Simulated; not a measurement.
# Monolayer Ta2S2N (M2XT2-fcc type, a generated structure): relaxation and tunnelling images

Aim: relax monolayer Ta2S2N (M2XT2-fcc type, a generated structure), then simulate its STM images at several biases.

Program: an electronic-structure code. Level of theory: DFT PBE+D3(BJ), scalar-relativistic, plane waves, PAW. These are calculated values, not measurements.

**1. Starting point**

Symmetry: P-3m1, No. 164, trigonal system. The conventional cell has a = 3.181 Å, b = 3.181 Å, c = 26.286 Å, α = 90.00°, β = 90.00°, γ = 120.00°. Ta (site symmetry 3m) is surrounded by 3 N at 2.24 Å and 3 S at 2.61 Å. N (site symmetry -3m) is surrounded by 6 Ta at 2.24 Å. S (site symmetry 3m) has 3 Ta at 2.61 Å as nearest neighbours.

Structure file:

```cif
data_structure
_symmetry_space_group_name_H-M 'P-3m1'
_symmetry_Int_Tables_number 164
_cell_length_a 3.1808
_cell_length_b 3.1808
_cell_length_c 26.2857
_cell_angle_alpha 90.000
_cell_angle_beta 90.000
_cell_angle_gamma 120.000
_cell_volume 230.32
loop_
_atom_site_label
_atom_site_type_symbol
_atom_site_symmetry_multiplicity
_atom_site_Wyckoff_symbol
_atom_site_fract_x
_atom_site_fract_y
_atom_site_fract_z
_atom_site_occupancy
Ta1 Ta 2 d 0.33333 0.66667 0.54880 1
N1 N 1 b 0.00000 0.00000 0.50000 1
S1 S 2 d 0.66667 0.33333 0.61957 1
```

Free-standing sheet.

**2. Relaxing the sheet and its cell in the plane**

input.yaml reads:

```yaml
crystal:
  lattice:
    - [3.1808, 0.0, 0.0]
    - [-1.5904, 2.7546536, 0.0]
    - [0.0, 0.0, 26.2857158829]
  atoms:
    - { symbol: Ta, position: [0.33333333, 0.66666667, 0.5487951738] }
    - { symbol: Ta, position: [0.66666667, 0.33333333, 0.4512048262] }
    - { symbol: "N", position: [0.0, 0.0, 0.5] }
    - { symbol: S, position: [0.66666667, 0.33333333, 0.6195652405] }
    - { symbol: S, position: [0.33333333, 0.66666667, 0.3804347595] }
basis:
  ecutwfc: 420.0
  fft_grid_basis: typed
kpoints:
  mp_grid: { grid: [12, 12, 1] }
hamiltonian:
  xc: pbe
  dispersion: d3bj
  pseudopotentials: { kind: paw }
scf:
  occupations: { method: gaussian, width: 0.05 }
output:
  forces: true
  eigenvalues: true
  stress: true
efield:
  axis: 3
  dipole_correction: true
  ramp_width: 0.04
relax:
  adjacent_minimum: "off"
  f_tol: 0.02
  max_steps: 60
  cell: { fix: [c, alpha, beta], stress_tol: 0.05 }
```

Run with:

```sh
dft run input.yaml --threads 1 --pin off --max-ram 2211MiB --backend cpu --events-out ev --progress --plain --runs-dir out
```

The program printed:

```text
Warning: RAYON_NUM_THREADS=1 ignored (pool sized by the plan → 1); use --threads N
Engine: dft, aarch64-unknown-linux-gnu
Pseudopotentials: kind: paw
Pseudopotential: Ta, paw, valence charge 13, recommended cutoff 420 eV (normal), Ta.paw
Pseudopotential: N, paw, valence charge 5, recommended cutoff 420 eV (normal), N.paw
Pseudopotential: S, paw, valence charge 6, recommended cutoff 420 eV (normal), S.paw
Functional definition: PBE
  parameter kappa = 0.804
  parameter beta = 0.06672455060314922
  exchange = pbe_x(kappa = kappa, mu = beta*pi^2/3)
  correlation = pbe_c(beta = beta)
Crystal: 5 atoms, lattice volume = 230.315 Å³
Basis set: ecut = 420 eV, 4527 PW (Γ), exchange–correlation on 48×48×360 points (8 copies of the dense FFT grid, shifted against one another)
Bands: 27, of which v1, the nominal top of the filled ones, is band 22 counted from 1 (21 counted from 0)
Symmetry: 6 space group operations
k-points: 19 of 144 (time reversal used)
Non-local potential: Ta, projectors of the file, l = 0: 3, l = 1: 2, l = 2: 2, l = 3: 1
Non-local potential: N, projectors of the file, l = 0: 2, l = 1: 2, l = 2: 1
Non-local potential: S, projectors of the file, l = 0: 2, l = 1: 2, l = 2: 2
PAW form: soft (Blöchl's): semilocal exchange-correlation on the pseudo side does not see the compensation charge
PAW one-centre angular grid: Ta, 590 points (default); XC on 64 Gauss nodes
PAW one-centre angular grid: N, 110 points (default); XC on 64 Gauss nodes
PAW one-centre angular grid: S, 110 points (default); XC on 64 Gauss nodes
Initial density: superposition of atomic densities (neutral atoms: chi_scale 0, normalization atom), corrected by the library's trained network
Initial wavefunctions: pseudopotential atomic-orbital guess
Functional: x = pbe(κ = 0.804, μ = 0.2195149727645171), c = pbe(β = 0.06672455060314922)
SCF iter   1: F=—  HF=-22058.398824 eV  |F-HF|=—  |Δ(HF+E_count)|=         —  Δρ=2.92e-3  dr2=1.50e-2  ethr=1.77e-3  p=0.000 e·Å  D=1.68e-14 V/Å  ΔV_dip=-0.00 eV  dr2_dipole=1.24e-6  V_vac-E_F(+/−)=5.15/5.15 eV  ⟨swp⟩=8.3  Hψ=2852  notcnv=0
efield: sawtooth ramp at fractional position 0.9800 (placed from the atoms, in the widest stretch of the axis that holds none; the zero of the levels goes with the place), width 0.0400; the density the first Hamiltonian is built on has a dipole p = 0.000 e·Å; the dipole correction subtracts the counter field D = 1.68e-14 V/Å, which shifts the + side's vacuum level by -0.00 eV against the − side's; the planar-averaged density in the ramp window peaks in size at 4.2e-6 e/Å³
preconditioner: auto → LDOS  [insulator: Δε(μ)=0.051 eV  Ē_g=8.206 eV  σ=0.050 eV  W_gap=0.53  n_scr=16 (ndim 8)  ℏωp=12.7 eV  f_vac=0.628  D(μ)=2.82/eV (n_scr^D=12)  ε∞_Penn≈3.4  β→1.0]
SCF iter   2: F=—  HF=-22058.399798 eV  |F-HF|=—  |Δ(HF+E_count)|=   9.73e-4  Δρ=9.39e-4  dr2=2.69e-3  ethr=3.48e-5  p=-0.000 e·Å  D=-4.69e-5 V/Å  ΔV_dip=0.00 eV  dr2_dipole=1.04e-6  V_vac-E_F(+/−)=5.08/5.08 eV  ⟨swp⟩=3.3  Hψ=1267  notcnv=0  defer=18
SCF iter   3: F=—  HF=-22058.399436 eV  |F-HF|=—  |Δ(HF+E_count)|=   3.62e-4  Δρ=3.48e-4  dr2=5.86e-4  ethr=6.25e-6  p=-0.000 e·Å  D=-1.64e-5 V/Å  ΔV_dip=0.00 eV  dr2_dipole=6.74e-8  V_vac-E_F(+/−)=5.11/5.11 eV  ⟨swp⟩=3.1  Hψ=1111  notcnv=0  defer=18
SCF iter   4: F=—  HF=-22058.399342 eV  |F-HF|=—  |Δ(HF+E_count)|=   9.34e-5  Δρ=1.17e-4  dr2=3.68e-5  ethr=1.36e-6  p=-0.000 e·Å  D=-5.55e-6 V/Å  ΔV_dip=0.00 eV  dr2_dipole=6.39e-9  V_vac-E_F(+/−)=5.10/5.10 eV  ⟨swp⟩=2.1  Hψ=691  notcnv=0  defer=18
SCF iter   5: F=—  HF=-22058.399188 eV  |F-HF|=—  |Δ(HF+E_count)|=   1.54e-4  Δρ=2.68e-5  dr2=3.92e-6  ethr=8.56e-8  p=-0.000 e·Å  D=-1.49e-6 V/Å  ΔV_dip=0.00 eV  dr2_dipole=1.23e-9  V_vac-E_F(+/−)=5.09/5.09 eV  ⟨swp⟩=2.7  Hψ=994  notcnv=0  defer=18
SCF iter   6: F=—  HF=-22058.399189 eV  |F-HF|=—  |Δ(HF+E_count)|=   7.74e-7  Δρ=6.70e-6  dr2=1.03e-7  ethr=9.12e-9  p=-0.000 e·Å  D=-2.24e-7 V/Å  ΔV_dip=0.00 eV  dr2_dipole=1.34e-10  V_vac-E_F(+/−)=5.09/5.09 eV  ⟨swp⟩=2.3  Hψ=724  notcnv=0  defer=18
SCF iter   7: F=-22058.399189 eV  HF=-22058.399189 eV  |F-HF|=3.77e-8  |Δ(HF+E_count)|=   2.86e-7  Δρ=1.92e-6  dr2=5.64e-9  ethr=2.33e-10  p=-0.000 e·Å  D=-5.00e-8 V/Å  ΔV_dip=0.00 eV  dr2_dipole=1.51e-11  V_vac-E_F(+/−)=5.09/5.09 eV  ⟨swp⟩=11.9  Hψ=2692  notcnv=0
SCF 1 converged in 7 iterations: F = -22058.399189 eV  dr2 = 5.64e-9
relax step   1: F+E_penalty+E_count = -22058.39918931 eV  Δ(F+E_penalty+E_count) = +0.000e0 eV  max|allowed force component| = 2.875e0 eV/Å  Δτ_max = 0.0000 Å  P = -4.745 GPa  Ω = 230.315 Å³  fix = [c, alpha, beta]  reactions: c -10.268 GPa  (7 SCF iters, dr2 threshold 1.00e-7 eV, accepted)
[... from here on, the SCF cycles and remarks between the steps are left out ...]
relax step   2: F+E_penalty+E_count = -22059.10009085 eV  Δ(F+E_penalty+E_count) = -7.009e-1 eV  max|allowed force component| = 1.141e0 eV/Å  Δτ_max = 0.1948 Å  P = -0.731 GPa  Ω = 228.971 Å³  energy of the carried Pulay correction = +4.316e-4 eV  fix = [c, alpha, beta]  reactions: c -3.808 GPa  (9 SCF iters, dr2 threshold 5.00e-7 eV, accepted)
relax step   3: F+E_penalty+E_count = -22059.47456304 eV  Δ(F+E_penalty+E_count) = -3.745e-1 eV  max|allowed force component| = 3.039e-1 eV/Å  Δτ_max = 0.1973 Å  P = +0.888 GPa  Ω = 240.054 Å³  energy of the carried Pulay correction = -3.053e-3 eV  fix = [c, alpha, beta]  reactions: c +0.165 GPa  (7 SCF iters, dr2 threshold 5.00e-7 eV, accepted)
relax step   4: F+E_penalty+E_count = -22059.49195290 eV  Δ(F+E_penalty+E_count) = -1.739e-2 eV  max|allowed force component| = 6.640e-2 eV/Å  Δτ_max = 0.0331 Å  P = -0.023 GPa  Ω = 246.407 Å³  energy of the carried Pulay correction = -4.978e-3 eV  fix = [c, alpha, beta]  reactions: c +0.248 GPa  (5 SCF iters, dr2 threshold 5.00e-7 eV, accepted)
relax step   5: F+E_penalty+E_count = -22059.49355803 eV  Δ(F+E_penalty+E_count) = -1.605e-3 eV  max|allowed force component| = 1.050e-1 eV/Å  Δτ_max = 0.0172 Å  P = -0.098 GPa  Ω = 245.070 Å³  energy of the carried Pulay correction = -4.578e-3 eV  fix = [c, alpha, beta]  reactions: c -0.197 GPa  (5 SCF iters, dr2 threshold 2.76e-7 eV, accepted)
relax step   6: F+E_penalty+E_count = -22059.49402304 eV  Δ(F+E_penalty+E_count) = -4.650e-4 eV  max|allowed force component| = 8.091e-5 eV/Å  Δτ_max = 0.0046 Å  P = -0.008 GPa  Ω = 245.160 Å³  energy of the carried Pulay correction = -4.605e-3 eV  fix = [c, alpha, beta]  reactions: c -0.024 GPa  (4 SCF iters, dr2 threshold 5.00e-7 eV, accepted)
relax step   7: F+E_penalty+E_count = -22059.50087164 eV  Δ(F+E_penalty+E_count) = -6.849e-3 eV  max|allowed force component| = 3.025e-4 eV/Å  Δτ_max = 0.0000 Å  P = +0.030 GPa  Ω = 245.160 Å³  fix = [c, alpha, beta]  reactions: c -0.004 GPa  stress off target by 4.75e-2 GPa on what of the cell is left free  SCF on the basis re-selected at this cell (its energy is not comparable with the rows above)  (6 SCF iters)
basis re-selected at this cell: Δ(F+E_penalty+E_count) = -6.849e-3 eV, ΔP = +0.038 GPa vs the last step (what re-selecting the basis moved, of the pressure what is left beyond the Pulay correction that the steps carried, after the strain that the cell walked since its last selection, with what the two solves' SCF thresholds leave and, on support functions, any second-order correction that the steps lacked; it is no measure of the basis error at this ecutwfc). This SCF's stress stands 4.75e-2 GPa from its target on what of the cell is left free (relax.cell.stress_tol is 5.00e-2 GPa) and its largest allowed force component is 3.03e-4 eV/Å (relax.f_tol is 2.00e-2 eV/Å): within both
SCF converged after 6 iterations
Free energy (F): -22059.500872 eV
Harris-Foulkes:  -22059.500872 eV  (|F-HF|=2.58e-9)
Internal energy: -22059.498728 eV  (E = F + TS)
E sigma→0 (E₀):  -22059.499800 eV
Entropy (-TS):   -0.002144 eV (-0.429 meV/atom)
Fermi energy:    0.909116 eV
Dipole field:    D = -0.000000 V/Å  (p = -0.000000 e·Å, saw-weighted, corrected)
Work function:   Φ+ = 5.0604 eV   Φ− = 5.0604 eV
Levels:          The Fermi level and band energies are counted from a zero that moves with the ramp; work functions are not
--- Per-component energies (eV) ---
  E_band       = -843.373181
  E_kinetic    = 1080.964987
  E_local      = -47973.686633  (includes V_loc(G=0)·N_el)
  E_nonlocal   = 131.483724
  E_hartree    = 23418.105411
  E_xc         = -693.715840
  E_vxc        = -662.719526  (∫ρ·V_xc dr)
  E_paw        = -18121.473505  (= ΣΔE_a)
  E_vpaw       = -255.626927  (= ΣTr[D̂ρ^β])
  E_aug_tail   = 0.000387  (compensation charges beyond the density's cutoff)
  E_efield     = 0.000000  (sawtooth field / dipole correction)
  E_vefield    = -0.000000  (∫n·V_field dr)
  E_ewald      = 20100.550952
  E_disp       = -1.728211  (pairwise vdW)
  E_smearing   = -0.002144  (= −TS)
  E_closure    = -0.000000  (closes the sum)
  Σ components = -22059.500872   (vs F -22059.500872, Δ=0.00e0)
--- Forces (eV/Å), atoms counted from 1 ---
  atom   1  Ta    -0.00000000     0.00000000     0.00022160
  atom   2  Ta     0.00000000    -0.00000000    -0.00022051
  atom   3  N      0.00000000    -0.00000000    -0.00000050
  atom   4  S      0.00000000    -0.00000000    -0.00030251
  atom   5  S      0.00000000     0.00000000     0.00030194
  max |Σ_I F_I| component: 2.33e-8 eV/Å
--- Stress (GPa, compression-positive) ---
        0.047525      -0.000000      -0.000000
        0.000000       0.047525      -0.000000
       -0.000000      -0.000000      -0.004448
  P = ⅓ Tr σ = 0.0302 GPa (0.302 kbar)
--- Band table (eV; the first three rows and the last of 19) ---
  k-point 0: bands = ["-68.1265", "-68.0747", "-34.9496", "-34.5783", "-34.5783", "-34.4807", "-34.4807", "-34.4001", "-16.4549", "-13.3165", "-12.8566", "-7.3412", "-5.9316", "-5.9316", "-3.8521", "-2.0355", "-1.7428", "-1.7428", "-0.4690", "-0.4690", "-0.2090", "-0.2090", "0.5327", "1.5783", "2.3363", "2.3363", "3.4173"]
[... 3 lines left out ...]
--- Relaxed structure (6 steps of the walk, 6 accepted, 1 SCFs on fresh bases) ---
  F+E_penalty+E_count = -22059.50087164 eV   max|allowed force component| = 3.025e-4 eV/Å   (the final SCF, on the basis selected at the relaxed cell)
  cell:  # Å, volume = 245.1603 Å³
    - [3.281707164364896, 2.1320358939660005e-33, 1.6368002984132475e-80]
    - [-1.640853582182448, 2.8420417721213944, -7.118935274717734e-81]
    - [1.3526303959747993e-79, 1.0163175494572006e-80, 26.2857158829]
  atoms:
    - { symbol: Ta, position: [0.33333333333333326, 0.6666666666666665, 0.5433443102713372] }
    - { symbol: Ta, position: [0.6666666666666665, 0.33333333333333326, 0.4566556879560591] }
    - { symbol: N, position: [1.7955975206527817e-24, 5.130278635772391e-25, 0.5000000014527776] }
    - { symbol: S, position: [0.6666666666666665, 0.33333333333333326, 0.6038687593736142] }
    - { symbol: S, position: [0.33333333333333326, 0.6666666666666665, 0.39613124094621127] }
```

Run time: 1.7 min. Hardware: 1 thread of Arm Neoverse V1, shared host; peak memory 0.46 GiB.

Relaxation path:

| step | energy from step 1 (eV/cell) | largest force component (eV/Å) |
| --- | --- | --- |
| 1 | 0.0000 | 2.8749 |
| 2 | -0.7009 | 1.1407 |
| 3 | -1.0754 | 0.3039 |
| 4 | -1.0928 | 0.0664 |
| 5 | -1.0944 | 0.1050 |
| 6 | -1.0948 | 0.0001 |
| 7 | -1.1017 | 0.0003 |

Step 1 is the start. Step 7 repeats the geometry before it on a plane-wave basis chosen anew for that cell, so its energy need not be comparable with the rows above.

|  | before | after | change |
| --- | --- | --- | --- |
| a (Å) | 3.181 | 3.282 | +3.2 % |
| b (Å) | 3.181 | 3.282 | +3.2 % |
| γ (°) | 120.00 | 120.00 | -0.0 % |
| thickness between outer atoms (Å) | 6.286 | 5.461 | -13.1 % |

The cell repeats along c, and a dipole correction in the vacuum removes the field between the copies.

Read from this run: work function 5.06 eV.

**3. The cell for the images**

Clean surface before relaxation. Layers, bottom to top:

```
plane  atoms per cell  height over the lowest (Å)
    1               S                        0.00
    2              Ta                        1.59
    3               N                        2.73
    4              Ta                        3.87
    5               S                        5.46
```

(Part 1 of 3 ends here.)
